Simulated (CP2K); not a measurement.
**BLYP-D3(BJ)/DZVP-MOLOPT-SR-GTH (core potential) run of CH6ClNSi (SMILES C[SiH](N)Cl)**

What is the vertical ionisation energy of CH6ClNSi at BLYP-D3(BJ)/DZVP-MOLOPT-SR-GTH (core potential)? 

The calculation is run with CP2K 2026.2.

1 further run of the same task is left out (set aside as unsound or not needed).

## Step 1: The structure to begin with

CH6ClNSi has 10 atoms, charge 0, and is taken as a singlet. As SMILES, `C[SiH](N)Cl`. The coordinates come from a PBE0-D4/def2-TZVP relaxation. This is one conformer, not always the lowest.

Bond lengths: C1–Si2 1.853 Å, Si2–N3 1.706 Å, Si2–Cl4 2.081 Å, C1–H5 1.092 Å, C1–H6 1.092 Å, C1–H7 1.093 Å, Si2–H8 1.480 Å, N3–H9 1.008 Å, N3–H10 1.008 Å. Some angles: C1–Si2–N3 110.0°, C1–Si2–Cl4 106.9°, N3–Si2–Cl4 113.8°, C1–Si2–H8 113.9°, N3–Si2–H8 107.4°, Cl4–Si2–H8 105.0°, Si2–C1–H5 110.6°, Si2–C1–H6 110.4°, Si2–C1–H7 110.6°, Si2–N3–H9 120.0°.

## Step 2: The energy at BLYP-D3(BJ)/DZVP-MOLOPT-SR-GTH (core potential)

Contents of calc.inp:

```
&GLOBAL
  PROJECT calc
  RUN_TYPE ENERGY
  PRINT_LEVEL MEDIUM
&END GLOBAL
&FORCE_EVAL
  METHOD QUICKSTEP
  &DFT
    BASIS_SET_FILE_NAME BASIS_MOLOPT
    POTENTIAL_FILE_NAME GTH_POTENTIALS
    CHARGE 0
    MULTIPLICITY 1
    # Quickstep
    &QS
      METHOD GPW
      EPS_DEFAULT 1.0E-10
    &END QS
    &MGRID
      CUTOFF 400
      REL_CUTOFF 50
      NGRIDS 4
    &END MGRID
    &POISSON
      PERIODIC NONE
      POISSON_SOLVER MULTIPOLE
    &END POISSON
    &SCF
      SCF_GUESS ATOMIC
      EPS_SCF 1.0E-06
      MAX_SCF 50
      &OT ON
        MINIMIZER DIIS
        PRECONDITIONER FULL_SINGLE_INVERSE
      &END OT
      &OUTER_SCF
        EPS_SCF 1.0E-06
        MAX_SCF 8
      &END OUTER_SCF
    &END SCF
    # functional
    &XC
      &XC_FUNCTIONAL BLYP
      &END XC_FUNCTIONAL
      &VDW_POTENTIAL
        POTENTIAL_TYPE PAIR_POTENTIAL
        &PAIR_POTENTIAL
          TYPE DFTD3(BJ)
          PARAMETER_FILE_NAME dftd3.dat
          REFERENCE_FUNCTIONAL BLYP
          R_CUTOFF 15
        &END PAIR_POTENTIAL
      &END VDW_POTENTIAL
    &END XC
    # extra output
    &PRINT
      &MOMENTS
        PERIODIC F
        REFERENCE COM
        MAX_MOMENT 1
      &END MOMENTS
      &MO_CUBES
        NLUMO 3
        NHOMO -1
        WRITE_CUBE F
      &END MO_CUBES
      &HIRSHFELD OFF
      &END HIRSHFELD
    &END PRINT
  &END DFT
  &SUBSYS
    # box in angstrom
    &CELL
      ABC [angstrom] 10.6 10.4 10.4
      PERIODIC NONE
    &END CELL
    &COORD
      UNIT bohr
      C     -1.7466739     1.8147040    -0.8118263
      Si    -0.1050688    -1.2048894    -0.1387059
      N      2.2691831    -0.7165841     1.9857242
      Cl     1.1241981    -2.6314436    -3.5919914
      H     -3.2503289     1.5297333    -2.1951059
      H     -2.5690827     2.5883579     0.9165172
      H     -0.4287789     3.2017630    -1.5900156
      H     -1.7697285    -3.1926923     0.9119818
      H      3.4912690     0.7230092     1.7340127
      H      3.1420476    -2.2085229     2.7850784
    &END COORD
    &TOPOLOGY
      &CENTER_COORDINATES
      &END CENTER_COORDINATES
    &END TOPOLOGY
    &KIND C
      BASIS_SET DZVP-MOLOPT-SR-GTH-q4
      POTENTIAL GTH-BLYP-q4
    &END KIND
    &KIND Si
      BASIS_SET DZVP-MOLOPT-SR-GTH-q4
      POTENTIAL GTH-BLYP-q4
    &END KIND
    &KIND N
      BASIS_SET DZVP-MOLOPT-SR-GTH-q5
      POTENTIAL GTH-BLYP-q5
    &END KIND
    &KIND Cl
      BASIS_SET DZVP-MOLOPT-SR-GTH-q7
      POTENTIAL GTH-BLYP-q7
    &END KIND
    &KIND H
      BASIS_SET DZVP-MOLOPT-SR-GTH-q1
      POTENTIAL GTH-BLYP-q1
    &END KIND
  &END SUBSYS
&END FORCE_EVAL
```

Command:

```console
$ OMP_NUM_THREADS=1 cp2k.psmp -i calc.inp -o calc.out
```

The program printed, shortened:

```text
CP2K| version string:                                       CP2K version 2026.2
[...]
 GLOBAL| Method name                                                        CP2K
[...]
 GLOBAL| Run type                                                         ENERGY
[...]
 DFT| Spin restricted Kohn-Sham (RKS) calculation                            RKS
 DFT| Multiplicity                                                             1
[...]
 DFT| Charge                                                                   0
[...]
 FUNCTIONAL| BECKE88:
 FUNCTIONAL| LYP:
[...]
 QS| Method:                                                                 GPW
[...]
 QS| Density cutoff [a.u.]:                                                200.0
[...]
 QS| Relative density cutoff [a.u.]:                                        25.0
[...]
                             - Atoms:                                         10
[...]
                             - Spherical basis functions:                     82
[...]
 Number of electrons:                                                         26
[...]
     1 OT DIIS     0.80E-01    0.9     0.16956844       -35.2056884741 -3.52E+01
[...]
    28 OT DIIS     0.80E-01    0.9     0.00000079       -38.0903671423 -1.67E-10
  *** SCF run converged in    28 steps ***
[...]
  Overlap energy of the core charge distribution:               0.00000107649910
  Self energy of the core charge distribution:                -90.71699742302278
  Core Hamiltonian energy:                                     24.77554056786822
  Hartree energy:                                              38.40253917873390
  Exchange-correlation energy:                                -10.53378317451900
  Dispersion energy:                                           -0.01766736785227
  Total energy:                                               -38.09036714229282
[...]
                     Mulliken Population Analysis
 #  Atom  Element  Kind  Atomic population                           Net charge
       1     C        1          4.361316                             -0.361316
       2     Si       2          3.624790                              0.375210
       3     N        3          5.254012                             -0.254012
       4     Cl       4          7.217895                             -0.217895
       5     H        5          0.927717                              0.072283
       6     H        5          0.929079                              0.070921
       7     H        5          0.929057                              0.070943
       8     H        5          0.968749                              0.031251
       9     H        5          0.893624                              0.106376
      10     H        5          0.893761                              0.106239
 # Total charge                             26.000000                 -0.000000
[...]
  Dipole moment [Debye]
    X=  0.4654627E+00 Y=  0.1087019E+01 Z=  0.1357694E+01  Total=      1.8004444
[...]
 HOMO - LUMO gap [eV] :    7.066516
 ENERGY| Total FORCE_EVAL ( QS ) energy [hartree]            -38.090367142292820
[...]
```

Run time: 28 s. Hardware: 1 thread of Arm Neoverse V2, shared host; peak memory 0.85 GiB.

## Step 3: The doublet cation

Contents of run.inp:

```
&FORCE_EVAL
  METHOD Quickstep
  &DFT
    BASIS_SET_FILE_NAME BASIS_MOLOPT
    POTENTIAL_FILE_NAME GTH_POTENTIALS
    CHARGE 1
    MULTIPLICITY 2
    LSD T
    &QS
      METHOD GPW
      EPS_DEFAULT 1.0E-10
    &END QS
    &MGRID
      CUTOFF 400
      REL_CUTOFF 50
      NGRIDS 4
    &END MGRID
    &POISSON
      PERIODIC NONE
      POISSON_SOLVER MULTIPOLE
    &END POISSON
    &SCF
      SCF_GUESS ATOMIC
      EPS_SCF 1.0E-06
      MAX_SCF 40
      &OT ON
        MINIMIZER DIIS
        PRECONDITIONER FULL_ALL
      &END OT
      &OUTER_SCF
        EPS_SCF 1.0E-06
        MAX_SCF 6
      &END OUTER_SCF
    &END SCF
    &XC
      &XC_FUNCTIONAL BLYP
      &END XC_FUNCTIONAL
      &VDW_POTENTIAL
        POTENTIAL_TYPE PAIR_POTENTIAL
        &PAIR_POTENTIAL
          TYPE DFTD3(BJ)
          PARAMETER_FILE_NAME dftd3.dat
          REFERENCE_FUNCTIONAL BLYP
          R_CUTOFF 15
        &END PAIR_POTENTIAL
      &END VDW_POTENTIAL
    &END XC
    &PRINT
      &MOMENTS
        PERIODIC F
        REFERENCE COM
        MAX_MOMENT 1
      &END MOMENTS
      &MO_CUBES
        NLUMO 3
        NHOMO -1
        WRITE_CUBE F
      &END MO_CUBES
      &HIRSHFELD OFF
      &END HIRSHFELD
    &END PRINT
  &END DFT
  ! atoms, cell and kinds
  &SUBSYS
    &CELL
      ABC [angstrom] 10.6 10.4 10.4
      PERIODIC NONE
    &END CELL
    &COORD
      C      4.311950     6.157900     4.983900
      Si     5.180650     4.560000     5.340100
      N      6.437050     4.818400     6.464300
      Cl     5.831150     3.805100     3.512700
      H      3.516250     6.007100     4.251900
      H      3.876750     6.567300     5.898500
      H      5.009350     6.891900     4.572100
      H      4.299750     3.508100     5.896100
      H      7.083750     5.580200     6.331100
      H      6.898950     4.028900     6.887300
    &END COORD
    &KIND C
      BASIS_SET DZVP-MOLOPT-SR-GTH-q4
      POTENTIAL GTH-BLYP-q4
    &END KIND
    &KIND Si
      BASIS_SET DZVP-MOLOPT-SR-GTH-q4
      POTENTIAL GTH-BLYP-q4
    &END KIND
    &KIND N
      BASIS_SET DZVP-MOLOPT-SR-GTH-q5
      POTENTIAL GTH-BLYP-q5
    &END KIND
    &KIND Cl
      BASIS_SET DZVP-MOLOPT-SR-GTH-q7
      POTENTIAL GTH-BLYP-q7
    &END KIND
    &KIND H
      BASIS_SET DZVP-MOLOPT-SR-GTH-q1
      POTENTIAL GTH-BLYP-q1
    &END KIND
  &END SUBSYS
&END FORCE_EVAL

&GLOBAL
  PROJECT_NAME run
  RUN_TYPE ENERGY
  PRINT_LEVEL MEDIUM
&END GLOBAL
```

Command:

```console
$ OMP_NUM_THREADS=1 cp2k.psmp -i run.inp -o run.out
```

The program printed, shortened:

```text
CP2K| version string:                                       CP2K version 2026.2
[...]
 GLOBAL| Method name                                                        CP2K
[...]
 GLOBAL| Run type                                                         ENERGY
[...]
 DFT| Spin unrestricted (spin-polarized) Kohn-Sham calculation               UKS
 DFT| Multiplicity                                                             2
[...]
 DFT| Charge                                                                   1
[...]
 FUNCTIONAL| BECKE88:
 FUNCTIONAL| LYP:
[...]
 QS| Method:                                                                 GPW
[...]
 QS| Density cutoff [a.u.]:                                                200.0
[...]
 QS| Relative density cutoff [a.u.]:                                        25.0
[...]
                             - Atoms:                                         10
[...]
                             - Spherical basis functions:                     82
[...]
 Number of electrons:                                                         13
[...]
     1 OT DIIS     0.15E+00    1.7     0.10846603       -34.9245128804 -3.49E+01
[...]
    34 OT DIIS     0.15E+00    1.9     0.00000089       -37.7398575546 -1.37E-09
  *** SCF run converged in    34 steps ***
[...]
  Overlap energy of the core charge distribution:               0.00000107649911
  Self energy of the core charge distribution:                -90.71699742302278
  Core Hamiltonian energy:                                     24.44911825889390
  Hartree energy:                                              38.74694644487489
  Exchange-correlation energy:                                -10.20125854413162
  Dispersion energy:                                           -0.01766736775978
  Total energy:                                               -37.73985755464630
[...]
  Dipole moment [Debye]
    X=  0.1551724E+01 Y=  0.1293220E+01 Z=  0.3423137E+01  Total=      3.9746862
[...]
 HOMO - LUMO gap [eV] :    0.053453
 ENERGY| Total FORCE_EVAL ( QS ) energy [hartree]            -37.739857554646299
[...]
```

Wall time 2.4 min (1 thread of Arm Neoverse V2, shared host); peak memory 1.1 GiB.

## Step 4: Outcome

Level: BLYP-D3(BJ)/DZVP-MOLOPT-SR-GTH (core potential).

```
                                          quantity          value
                    singlet CH6ClNSi: total energy   -38.09037 Eh
                   singlet CH6ClNSi: dipole moment         1.80 D
                     singlet CH6ClNSi: HOMO energy       -6.24 eV
                     singlet CH6ClNSi: LUMO energy        0.83 eV
                   singlet CH6ClNSi: HOMO–LUMO gap        7.07 eV
               singlet CH6ClNSi: dispersion energy  -46.39 kJ/mol
                      doublet cation: total energy   -37.73986 Eh
doublet cation: HOMO energy (highest over α and β)      -12.70 eV
 doublet cation: LUMO energy (lowest over α and β)      -12.65 eV
                 doublet cation: dispersion energy  -46.39 kJ/mol
                              doublet cation: ⟨S²⟩          0.755
vertical ionisation energy (to the doublet cation)       9.538 eV
```

In words: Removing an electron at fixed nuclei costs 9.54 eV (220 kcal/mol). The negative HOMO energy of the first species, 6.24 eV, lies 3.30 eV below that difference.
